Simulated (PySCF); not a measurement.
# C₄H₁₀AsB: a tour of settings, part 2 of 2

PySCF 2.14.0. Atoms count from 0.

## Step 5: NMR shieldings: M06-2X/pcSseg-1

Job settings and geometry (Å):

```
{"job": {"kind": "nmr", "xc": "M06-2X", "basis": "pcSseg-1", "pop": false, "gauge": [0, 0, 0], "scf": {"max_cycle": 85}}, "charge": 0, "multiplicity": 1}
As     2.546687    -1.267425    -0.073279
B      1.492121     0.426265     0.006337
C      0.042878     0.505231     0.601794
C     -0.820752    -0.774866     0.672530
C     -1.791425    -0.171425    -0.351318
C     -1.051062     1.170450    -0.275996
H      3.807682    -0.639859     0.440431
H      2.184352    -1.732144     1.307349
H      1.932135     1.405350    -0.476606
H      0.121775     1.001446     1.576813
H     -1.274008    -0.951579     1.646902
H     -0.318779    -1.691214     0.349593
H     -1.730395    -0.641201    -1.331580
H     -2.834385    -0.144246    -0.040213
H     -0.702928     1.563244    -1.230177
H     -1.611494     1.950915     0.235943
```

Level: common gauge origin M06-2X/pcSseg-1 NMR shielding, non-relativistic, gas phase.

Output:

```text
final grid: 122840 points
cycle   1  E = -2418.7500723692  dE =  3.978e-02  |g| = 5.350e-01  |ddm| = 3.641e+00
cycle   2  E = -2418.7659907004  dE = -1.592e-02  |g| = 3.197e-01  |ddm| = 4.507e-01
cycle   3  E = -2418.7778281090  dE = -1.184e-02  |g| = 8.106e-02  |ddm| = 2.692e-01
cycle   4  E = -2418.7791258252  dE = -1.298e-03  |g| = 1.655e-02  |ddm| = 7.748e-02
cycle   5  E = -2418.7791952325  dE = -6.941e-05  |g| = 4.862e-03  |ddm| = 2.002e-02
cycle   6  E = -2418.7792002427  dE = -5.010e-06  |g| = 9.090e-04  |ddm| = 5.321e-03
cycle   7  E = -2418.7792005046  dE = -2.619e-07  |g| = 2.142e-04  |ddm| = 1.513e-03
cycle   8  E = -2418.7792005294  dE = -2.485e-08  |g| = 7.008e-05  |ddm| = 4.242e-04
cycle   9  E = -2418.7792005325  dE = -3.108e-09  |g| = 1.791e-05  |ddm| = 1.560e-04
cycle  10  E = -2418.7792005327  dE = -1.801e-10  |g| = 9.863e-06  |ddm| = 3.839e-05
converged SCF energy = -2418.7792005327

GIAO shielding tensors (ppm)
atom      isotropic    diamagn.    paramagn.     s11        s22        s33       span
  0 As    1794.061    2914.804   -1120.743   1586.409   1781.957   2013.818    427.409
  1 B      107.792     461.886    -354.095    -60.983     61.012    323.346    384.328
  2 C      218.669     499.047    -280.377    152.305    227.961    275.742    123.437
  3 C      213.572     443.712    -230.140    166.671    225.153    248.893     82.222
  4 C      201.733     383.150    -181.417    175.436    206.957    222.808     47.372
  5 C      198.586     404.490    -205.903    167.589    205.150    223.020     55.431
  6 H     -121.395    -194.800      73.405   -289.078   -203.236    128.129    417.207
  7 H       58.435      81.199     -22.765   -146.517     64.358    257.463    403.980
  8 H       69.101      92.371     -23.270     -5.621     95.805    117.119    122.740
  9 H       70.644      93.932     -23.288     24.599     85.713    101.622     77.022
 10 H       55.861      46.318       9.542     21.690     62.355     83.537     61.848
 11 H       93.495     157.454     -63.958     22.321    118.008    140.157    117.835
 12 H       58.848      80.677     -21.828     25.556     66.962     84.027     58.471
 13 H       39.295     -19.444      58.739     29.304     37.681     50.900     21.597
 14 H       60.846      88.467     -27.621     27.321     70.877     84.338     57.017
 15 H       45.201      14.304      30.897     32.212     47.051     56.340     24.128
```

It took 18 s on 1 thread of Arm Neoverse V1, shared host; peak memory 0.85 GiB.

A normal end doesn't make this result sound: a common gauge origin replaces GIAOs, so the shieldings depend on where the origin lies. Its shieldings differ from those of step 2 (PBE0/pcSseg-1) by up to 150 ppm (H6).

## Step 6: Nuclear shieldings: B97-D/pcSseg-1

The job, as its differences from that of step 5:

```diff
@@ -1,2 +1,2 @@
-{"job": {"kind": "nmr", "xc": "M06-2X", "basis": "pcSseg-1", "pop": false, "gauge": [0, 0, 0], "scf": {"max_cycle": 85}}, "charge": 0, "multiplicity": 1}
+{"job": {"kind": "nmr", "xc": "B97-D", "basis": "pcSseg-1", "pop": true, "scf": {"conv": 1e-08}}, "charge": 0, "multiplicity": 1}
 As     2.546687    -1.267425    -0.073279
```

With the program's defaults for keys left out, this is: GIAO B97-D/pcSseg-1 NMR shielding, non-relativistic, gas phase.

Output:

```text
final grid: 122840 points
cycle   1  E = -2419.7765351571  dE = -4.456e-01  |g| = 7.477e-01  |ddm| = 3.665e+00
cycle   2  E = -2419.6599789846  dE =  1.166e-01  |g| = 8.959e-01  |ddm| = 1.395e+00
cycle   3  E = -2419.8399831107  dE = -1.800e-01  |g| = 2.480e-01  |ddm| = 1.148e+00
cycle   4  E = -2419.8564897689  dE = -1.651e-02  |g| = 3.356e-02  |ddm| = 2.963e-01
cycle   5  E = -2419.8566710052  dE = -1.812e-04  |g| = 2.011e-02  |ddm| = 6.218e-02
cycle   6  E = -2419.8567946275  dE = -1.236e-04  |g| = 3.027e-03  |ddm| = 2.523e-02
cycle   7  E = -2419.8567961248  dE = -1.497e-06  |g| = 1.171e-03  |ddm| = 4.037e-03
cycle   8  E = -2419.8567965183  dE = -3.935e-07  |g| = 2.576e-04  |ddm| = 1.574e-03
cycle   9  E = -2419.8567965390  dE = -2.068e-08  |g| = 6.274e-05  |ddm| = 3.434e-04
cycle  10  E = -2419.8567965402  dE = -1.131e-09  |g| = 1.550e-05  |ddm| = 9.402e-05
converged SCF energy = -2419.8567965402

GIAO shielding tensors (ppm)
atom      isotropic    diamagn.    paramagn.     s11        s22        s33       span
  0 As    1729.371    2879.527   -1150.156   1605.186   1682.117   1900.810    295.624
  1 B       -4.188     191.431    -195.619   -103.409    -19.859    110.706    214.115
  2 C      138.951     250.726    -111.775    126.362    131.239    159.252     32.890
  3 C      149.361     249.394    -100.033    130.030    147.119    170.933     40.903
  4 C      159.630     250.609     -90.979    149.851    157.554    171.486     21.634
  5 C      151.543     249.333     -97.789    125.691    154.129    174.810     49.119
  6 H       28.988      28.539       0.449     22.086     23.923     40.955     18.868
  7 H       28.968      30.244      -1.276     21.288     26.158     39.456     18.168
  8 H       22.427      30.344      -7.918     13.807     26.163     27.310     13.503
  9 H       29.109      31.424      -2.315     26.105     28.030     33.191      7.086
 10 H       28.995      31.074      -2.079     26.145     28.044     32.796      6.651
 11 H       29.411      32.492      -3.081     25.356     29.189     33.688      8.332
 12 H       29.918      31.071      -1.153     27.113     28.071     34.572      7.458
 13 H       29.805      29.588       0.217     26.707     27.097     35.612      8.905
 14 H       29.504      31.216      -1.712     26.572     27.552     34.388      7.816
 15 H       29.097      30.382      -1.285     26.191     27.214     33.886      7.695
```

Run time: 32 s. Hardware: 1 thread of Arm Neoverse V1, shared host; peak memory 0.77 GiB.

This run: σ C2 139.0, C3 150.5, C4 159.6, As0 1729, H8 22.43, H6 28.98 ppm (means over like atoms).

## Step 7: Comparing the runs: NMR shifts

Shifts (ppm) of some atoms, chosen among heavy atoms and hydrogens apart, means over like atoms, with basis size and wall time:

```
           run    C2    C3    C4    H8    H9   H11     B1  functions  time
 PBE0/pcSseg-1  41.0  28.7  19.5  9.72  2.60  2.29  109.5        176  24 s
B97-D/pcSseg-1  42.8  31.3  22.1  9.42  2.74  2.39  101.8        176  32 s
```

## Step 8: Results

What follows sums up all 2 parts.

| quantity | value |
| --- | --- |
| 13C shifts against TMS (PBE0/pcSseg-1, means over atoms taken as alike) | 41.0, 28.7, 19.5 ppm |
| 1H shifts against TMS (PBE0/pcSseg-1, means over atoms taken as alike) | 9.72, 2.95, 2.75, 2.60, 2.29, 1.98, 1.88 ppm |
| 75As shifts against AsH3 (PBE0/pcSseg-1) | 190 ppm |
| 11B shifts against BF3·OEt2 (PBE0/pcSseg-1) | 109.5 ppm |
| lowest singlet (PBE0/def2-SVPD) | 4.48 eV (277 nm), f = 0.045 |
| brightest single state of those computed | state 3, 5.90 eV, f = 0.057 |
| lowest triplet | 3.68 eV |
| largest coupling of the table (B97-2/6-311G**) | 1J(B,H) B1–H8, 126.0 Hz |
| range of the shift of B1 | 101.8 to 109.5 ppm |
| property runs in this session | 5, of which 0 failed and 1 gave unsound results |

Single values in the summary come from the first sound run of each kind (PBE0/pcSseg-1; PBE0/def2-SVPD; B97-2/6-311G**), which need not be the best level. At PBE0/pcSseg-1: The largest span, 330 ppm, is at As0, where the paramagnetic term is -1079 ppm. The first singlet state (HOMO→LUMO 0.94) lies at 4.48 eV and is weak; of the 6 states computed, the strongest absorption comes from state 3 at 5.90 eV. The lowest triplet lies 0.80 eV below the lowest singlet (triplets in Tamm-Dancoff, singlets in full TDDFT). Of the pairs tabulated at B97-2/6-311G**, B1–H8 couples most strongly (126.0 Hz; Fermi contact 126.4 Hz). Couplings across rotatable bonds belong to this one conformer; where others are populated, the observed values are averages. Among the atoms with a shift in every run: In ppm, B1 moves most: its shift spreads over 7.7 ppm, from 101.8 (B97-D/pcSseg-1) to 109.5 (PBE0/pcSseg-1). Part of that comes from the computed reference. Spin-orbit coupling is left out, which matters for shieldings and couplings at and beside the heavy atoms. Couplings from bases without tight functions are rough.
